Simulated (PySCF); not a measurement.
# AcFS: the SCF solver's settings, part 2 of 2

PySCF 2.14.0; each run moves one setting of the base script, with the edits that it forces. Earlier steps stand in the parts before.

## Step 5: DIIS space 12

Edit 3 changes DIIS space: default → 12.

Input file input.py:

```python
from pyscf import gto, scf

mol = gto.M(
    atom='Ac -0.0223 -0.2294 0.1349; S 0.0966 0.9909 -2.0208; F 0.1097 1.1237 1.7783',
    basis='jorge-dzp-dkh',
    charge=0,
    spin=0,
    verbose=4,
)
mf = scf.RHF(mol)
mf = mf.sfx2c1e()
mf.level_shift = 0.3
mf.diis_space = 12
mf.kernel()
mf.dip_moment()
print('orbital energies (hartree):', mf.mo_energy[..., max(0, mol.nelec[1]-3):mol.nelec[0]+3].round(4))
```

On the command line:

```bash
$ OMP_NUM_THREADS=1 python input.py
```

Log:

```text
PySCF version 2.14.0

[INPUT] verbose = 4
[INPUT] num. atoms = 3
[INPUT] num. electrons = 114
[INPUT] charge = 0
[INPUT] spin (= nelec alpha-beta = 2S) = 0
[INPUT] symmetry False subgroup None
[INPUT] Mole.unit = angstrom
[INPUT] Symbol           X                Y                Z      unit          X                Y                Z       unit  Magmom
[INPUT]  1 Ac    -0.022300000000  -0.229400000000   0.134900000000 AA   -0.042140892578  -0.433503172975   0.254924054204 Bohr   0.0
[INPUT]  2 S      0.096600000000   0.990900000000  -2.020800000000 AA    0.182547543633   1.872529616832  -3.818758552521 Bohr   0.0
[INPUT]  3 F      0.109700000000   1.123700000000   1.778300000000 AA    0.207302955865   2.123485246174   3.360499967314 Bohr   0.0

nuclear repulsion = 522.631876503504
number of shells = 41
number of NR pGTOs = 227
number of NR cGTOs = 105
basis = jorge-dzp-dkh
ecp = {}

******** <class 'pyscf.x2c.sfx2c1e.sfX2C1eRHF'> ********
method = sfX2C1eRHF
initial guess = minao
damping factor = 0
level_shift factor = 0.3
DIIS = <class 'pyscf.scf.diis.CDIIS'>
diis_start_cycle = 1
diis_space = 12
diis_damp = 0
SCF conv_tol = 1e-09
SCF conv_tol_grad = None
SCF max_cycles = 50
direct_scf = True
direct_scf_tol = 1e-13

******** <class 'pyscf.x2c.sfx2c1e.SpinFreeX2CHelper'> ********
approx = 1e
xuncontract = 1
Set gradient conv threshold to 3.16228e-05
Initial guess from minao.
init E= -26161.7761142172
  HOMO = -0.300713499120228  LUMO = -0.0827523206862146  gap/eV = 5.93103
cycle= 1 E= -26186.4500401184  delta_E= -24.7  |g|= 1.05  |ddm|= 6.36
  HOMO = -0.191965430132933  LUMO = 0.277651851141139  gap/eV = 12.77894
cycle= 2 E= -26186.6146780064  delta_E= -0.165  |g|= 0.353  |ddm|= 1.58
  HOMO = -0.252298259754338  LUMO = 0.287502041640811  gap/eV = 14.68871
cycle= 3 E= -26186.6413845252  delta_E= -0.0267  |g|= 0.0902  |ddm|= 0.661
  HOMO = -0.266450128051479  LUMO = 0.296609604981192  gap/eV = 15.32164
cycle= 4 E= -26186.6499049478  delta_E= -0.00852  |g|= 0.0618  |ddm|=  0.5
  HOMO = -0.263932080816436  LUMO = 0.301550371749725  gap/eV = 15.38756
cycle= 5 E= -26186.655745634  delta_E= -0.00584  |g|= 0.0439  |ddm|= 0.373
  HOMO = -0.269092691899804  LUMO = 0.305283000962964  gap/eV = 15.62956
cycle= 6 E= -26186.6596066569  delta_E= -0.00386  |g|= 0.0302  |ddm|= 0.306
  HOMO = -0.267990934935839  LUMO = 0.306785523006297  gap/eV = 15.64046
cycle= 7 E= -26186.661733503  delta_E= -0.00213  |g|= 0.0204  |ddm|= 0.212
  HOMO = -0.266683250506783  LUMO = 0.307160860802984  gap/eV = 15.61509
cycle= 8 E= -26186.6627851987  delta_E= -0.00105  |g|= 0.0133  |ddm|= 0.147
  HOMO = -0.266074435030982  LUMO = 0.307102851694228  gap/eV = 15.59695
cycle= 9 E= -26186.6632182965  delta_E= -0.000433  |g|= 0.00802  |ddm|= 0.094
  HOMO = -0.266061557119814  LUMO = 0.307256830207209  gap/eV = 15.60079
cycle= 10 E= -26186.663375792  delta_E= -0.000157  |g|= 0.00459  |ddm|= 0.0578
  HOMO = -0.266036622409223  LUMO = 0.307270948646083  gap/eV = 15.60049
cycle= 11 E= -26186.6634263929  delta_E= -5.06e-05  |g|= 0.00255  |ddm|= 0.0335
  HOMO = -0.265999079494506  LUMO = 0.307234062620928  gap/eV = 15.59847
cycle= 12 E= -26186.6634412339  delta_E= -1.48e-05  |g|= 0.00138  |ddm|= 0.0179
  HOMO = -0.265957059713673  LUMO = 0.307229591679503  gap/eV = 15.59720
cycle= 13 E= -26186.663445433  delta_E= -4.2e-06  |g|= 0.000737  |ddm|= 0.00942
  HOMO = -0.265958222649907  LUMO = 0.307227357956677  gap/eV = 15.59717
cycle= 14 E= -26186.6634466325  delta_E= -1.2e-06  |g|= 0.000388  |ddm|= 0.00507
  HOMO = -0.265932282363129  LUMO = 0.307218266647988  gap/eV = 15.59622
cycle= 15 E= -26186.6634469652  delta_E= -3.33e-07  |g|= 0.000208  |ddm|= 0.00268
  HOMO = -0.26593525223183  LUMO = 0.307215032466525  gap/eV = 15.59621
cycle= 16 E= -26186.6634470557  delta_E= -9.05e-08  |g|= 0.000108  |ddm|= 0.00141
  HOMO = -0.265931998592658  LUMO = 0.307215132047245  gap/eV = 15.59613
cycle= 17 E= -26186.6634470803  delta_E= -2.46e-08  |g|= 5.62e-05  |ddm|= 0.000744
  HOMO = -0.265932313465099  LUMO = 0.307215602094585  gap/eV = 15.59615
cycle= 18 E= -26186.6634470867  delta_E= -6.41e-09  |g|= 2.92e-05  |ddm|= 0.000386
  HOMO = -0.265932048553579  LUMO = 0.307215176999637  gap/eV = 15.59613
cycle= 19 E= -26186.6634470884  delta_E= -1.72e-09  |g|= 1.53e-05  |ddm|= 0.0002
  HOMO = -0.265932309241808  LUMO = 0.307214869404532  gap/eV = 15.59613
cycle= 20 E= -26186.6634470889  delta_E= -4.8e-10  |g|= 7.77e-06  |ddm|= 0.000104
  HOMO = -0.26593333280401  LUMO = 0.00721492689431891  gap/eV = 7.43274
Extra cycle  E= -26186.663447089  delta_E= -1.24e-10  |g|= 4.26e-06  |ddm|= 5.56e-05
converged SCF energy = -26186.663447089
Dipole moment(X, Y, Z, Debye): -1.04357, -10.70504,  5.65854
orbital energies (hartree): [-0.2708 -0.2694 -0.2659  0.0072  0.1306  0.1354]
```

It took 6.5 s on 1 thread of Arm Neoverse N1, shared host.

This run: E(SCF) = -26186.663447 Eh (no change), 20 cycles, μ = 12.15 D.

## Step 6: Point-group symmetry on

Edit 4 changes point-group symmetry: off → on.

Input file input.py:

```python
from pyscf import gto, scf

mol = gto.M(
    atom='Ac -0.0223 -0.2294 0.1349; S 0.0966 0.9909 -2.0208; F 0.1097 1.1237 1.7783',
    basis='jorge-dzp-dkh',
    charge=0,
    spin=0,
    symmetry=True,
    verbose=4,
)
mf = scf.RHF(mol)
mf = mf.sfx2c1e()
mf.level_shift = 0.3
mf.kernel()
mf.dip_moment()
print('orbital energies (hartree):', mf.mo_energy[..., max(0, mol.nelec[1]-3):mol.nelec[0]+3].round(4))
```

On the command line:

```bash
$ OMP_NUM_THREADS=1 python input.py
```

Log:

```text
PySCF version 2.14.0

[INPUT] verbose = 4
[INPUT] num. atoms = 3
[INPUT] num. electrons = 114
[INPUT] charge = 0
[INPUT] spin (= nelec alpha-beta = 2S) = 0
[INPUT] symmetry True subgroup None
[INPUT] Mole.unit = angstrom
[INPUT] Symbol           X                Y                Z      unit          X                Y                Z       unit  Magmom
[INPUT]  1 Ac    -0.022300000000  -0.229400000000   0.134900000000 AA   -0.042140892578  -0.433503172975   0.254924054204 Bohr   0.0
[INPUT]  2 S      0.096600000000   0.990900000000  -2.020800000000 AA    0.182547543633   1.872529616832  -3.818758552521 Bohr   0.0
[INPUT]  3 F      0.109700000000   1.123700000000   1.778300000000 AA    0.207302955865   2.123485246174   3.360499967314 Bohr   0.0

nuclear repulsion = 522.631876503504
point group symmetry = Cs
symmetry origin: [ 0.00908726  0.09201806 -0.07164383]
symmetry axis x: [-0.09422868 -0.96629663 -0.23956583]
symmetry axis y: [-0.02321041 -0.23843881  0.97088012]
symmetry axis z: [ 9.95279977e-01 -9.70451737e-02 -3.96327098e-05]
num. orbitals of irrep A' = 73
num. orbitals of irrep A" = 32
number of shells = 41
number of NR pGTOs = 227
number of NR cGTOs = 105
basis = jorge-dzp-dkh
ecp = {}

******** <class 'pyscf.x2c.sfx2c1e.sfX2C1eSymAdaptedRHF'> ********
method = sfX2C1eSymAdaptedRHF
initial guess = minao
damping factor = 0
level_shift factor = 0.3
DIIS = <class 'pyscf.scf.diis.CDIIS'>
diis_start_cycle = 1
diis_space = 8
diis_damp = 0
SCF conv_tol = 1e-09
SCF conv_tol_grad = None
SCF max_cycles = 50
direct_scf = True
direct_scf_tol = 1e-13

******** <class 'pyscf.x2c.sfx2c1e.SpinFreeX2CHelper'> ********
approx = 1e
xuncontract = 1
Freeze 0 electrons in irreps []
    114 free electrons in irreps A' A"
Set gradient conv threshold to 3.16228e-05
Initial guess from minao.
init E= -26161.7761142172
HOMO (A') = -0.30071349912107  LUMO (A') = -0.0827523206872236  gap/eV = 5.93103
cycle= 1 E= -26186.4500401185  delta_E= -24.7  |g|= 1.05  |ddm|= 6.36
HOMO (A') = -0.191965430133417  LUMO (A') = 0.277651851140106  gap/eV = 12.77894
cycle= 2 E= -26186.6146780065  delta_E= -0.165  |g|= 0.353  |ddm|= 1.58
HOMO (A') = -0.252298259753151  LUMO (A') = 0.287502041640976  gap/eV = 14.68871
cycle= 3 E= -26186.6413845254  delta_E= -0.0267  |g|= 0.0902  |ddm|= 0.661
HOMO (A') = -0.266450128049144  LUMO (A') = 0.296609604981818  gap/eV = 15.32164
cycle= 4 E= -26186.649904948  delta_E= -0.00852  |g|= 0.0618  |ddm|=  0.5
HOMO (A') = -0.263932080815289  LUMO (A') = 0.301550371749745  gap/eV = 15.38756
cycle= 5 E= -26186.6557456342  delta_E= -0.00584  |g|= 0.0439  |ddm|= 0.373
HOMO (A') = -0.269092691898581  LUMO (A') = 0.305283000964446  gap/eV = 15.62956
cycle= 6 E= -26186.6596066571  delta_E= -0.00386  |g|= 0.0302  |ddm|= 0.306
HOMO (A') = -0.267990934932017  LUMO (A') = 0.306785523008887  gap/eV = 15.64046
cycle= 7 E= -26186.6617335031  delta_E= -0.00213  |g|= 0.0204  |ddm|= 0.212
HOMO (A') = -0.266683250507574  LUMO (A') = 0.307160860803922  gap/eV = 15.61509
cycle= 8 E= -26186.6627851988  delta_E= -0.00105  |g|= 0.0133  |ddm|= 0.147
HOMO (A') = -0.266074435027991  LUMO (A') = 0.307102851697175  gap/eV = 15.59695
cycle= 9 E= -26186.6632182966  delta_E= -0.000433  |g|= 0.00802  |ddm|= 0.094
HOMO (A') = -0.266077920616362  LUMO (A') = 0.307261372778838  gap/eV = 15.60136
cycle= 10 E= -26186.6633755349  delta_E= -0.000157  |g|= 0.0046  |ddm|= 0.0577
HOMO (A') = -0.266026918500864  LUMO (A') = 0.307256157792695  gap/eV = 15.59983
cycle= 11 E= -26186.6634262764  delta_E= -5.07e-05  |g|= 0.00256  |ddm|= 0.0334
HOMO (A') = -0.265968294018792  LUMO (A') = 0.307241845771955  gap/eV = 15.59784
cycle= 12 E= -26186.6634411181  delta_E= -1.48e-05  |g|= 0.0014  |ddm|= 0.0178
HOMO (A') = -0.265999902945278  LUMO (A') = 0.307250524318032  gap/eV = 15.59894
cycle= 13 E= -26186.6634454184  delta_E= -4.3e-06  |g|= 0.000748  |ddm|= 0.00968
HOMO (A') = -0.265952332915918  LUMO (A') = 0.307218752744854  gap/eV = 15.59678
cycle= 14 E= -26186.6634466289  delta_E= -1.21e-06  |g|= 0.00039  |ddm|= 0.00503
HOMO (A') = -0.265935991827242  LUMO (A') = 0.30721839206786  gap/eV = 15.59633
cycle= 15 E= -26186.6634469624  delta_E= -3.33e-07  |g|= 0.000208  |ddm|= 0.00265
HOMO (A') = -0.265937345576399  LUMO (A') = 0.307215806014563  gap/eV = 15.59629
cycle= 16 E= -26186.6634470547  delta_E= -9.24e-08  |g|= 0.000109  |ddm|= 0.00141
HOMO (A') = -0.265933758811302  LUMO (A') = 0.307215140445818  gap/eV = 15.59618
cycle= 17 E= -26186.6634470795  delta_E= -2.47e-08  |g|= 5.85e-05  |ddm|= 0.000731
HOMO (A') = -0.265931317952742  LUMO (A') = 0.307214612911517  gap/eV = 15.59610
cycle= 18 E= -26186.6634470864  delta_E= -6.93e-09  |g|= 3.16e-05  |ddm|= 0.000388
HOMO (A') = -0.265932760063637  LUMO (A') = 0.307214960200286  gap/eV = 15.59614
cycle= 19 E= -26186.6634470884  delta_E= -2.03e-09  |g|= 1.65e-05  |ddm|= 0.000211
HOMO (A') = -0.265932060068133  LUMO (A') = 0.307214854103545  gap/eV = 15.59612
cycle= 20 E= -26186.663447089  delta_E= -5.82e-10  |g|= 9.07e-06  |ddm|= 0.000109
HOMO (A') = -0.265933317221442  LUMO (A') = 0.00721485669554944  gap/eV = 7.43274
Extra cycle  E= -26186.6634470892  delta_E= -1.53e-10  |g|= 5.18e-06  |ddm|= 6.29e-05
converged SCF energy = -26186.6634470892
Dipole moment(X, Y, Z, Debye): -1.04357, -10.70504,  5.65853
orbital energies (hartree): [-0.2708 -0.2694 -0.2659  0.0072  0.1306  0.1354]
```

Run time: 6.4 s. Hardware: 1 thread of Arm Neoverse N1, shared host.

Outcome: E(SCF) = -26186.663447 Eh (no change), μ = 12.15 D.

## Step 7: Side by side

The summary covers parts 1 to 2.

```
                    run  E(SCF) (hartree)  from base (eV)  cycles  gap (eV)  SCF dipole (D)
                   base     -26186.663447               0      20      7.43           12.15
   initial guess random     -26186.663447          0.0000      20      7.43           12.15
            damping 0.8     -26186.663447          0.0000      25      7.43           12.15
          DIIS space 12     -26186.663447          0.0000      20      7.43           12.15
point-group symmetry on     -26186.663447          0.0000      20      7.43           12.15
```

Wall time on 1 thread of Arm Neoverse N1, shared host, start-up included: base 6.4 s; initial guess random 6.5 s; damping 0.8 6.9 s; DIIS space 12 6.5 s; point-group symmetry on 6.4 s.

Distance from each run's final energy (log10 hartree) by cycle:

```
                    run  cycle 1  cycle 2  cycle 3  cycle 5  cycle 8  cycle 12
                   base     -0.7     -1.3     -1.7     -2.1     -3.2      -5.2
   initial guess random     -0.7     -1.3     -1.7     -2.1     -3.2      -5.2
            damping 0.8     -0.7     -0.8     -0.9     -1.1     -1.6      -2.6
          DIIS space 12     -0.7     -1.3     -1.7     -2.1     -3.2      -5.2
point-group symmetry on     -0.7     -1.3     -1.7     -2.1     -3.2      -5.2
```

No change of the SCF energy comes from initial guess random or damping 0.8 or DIIS space 12 or point-group symmetry on. PySCF falls back to minao for a guess that it doesn't know or can't read, so that run repeats the base. The base needs 20 cycles and the run with damping 0.8 needs 25.
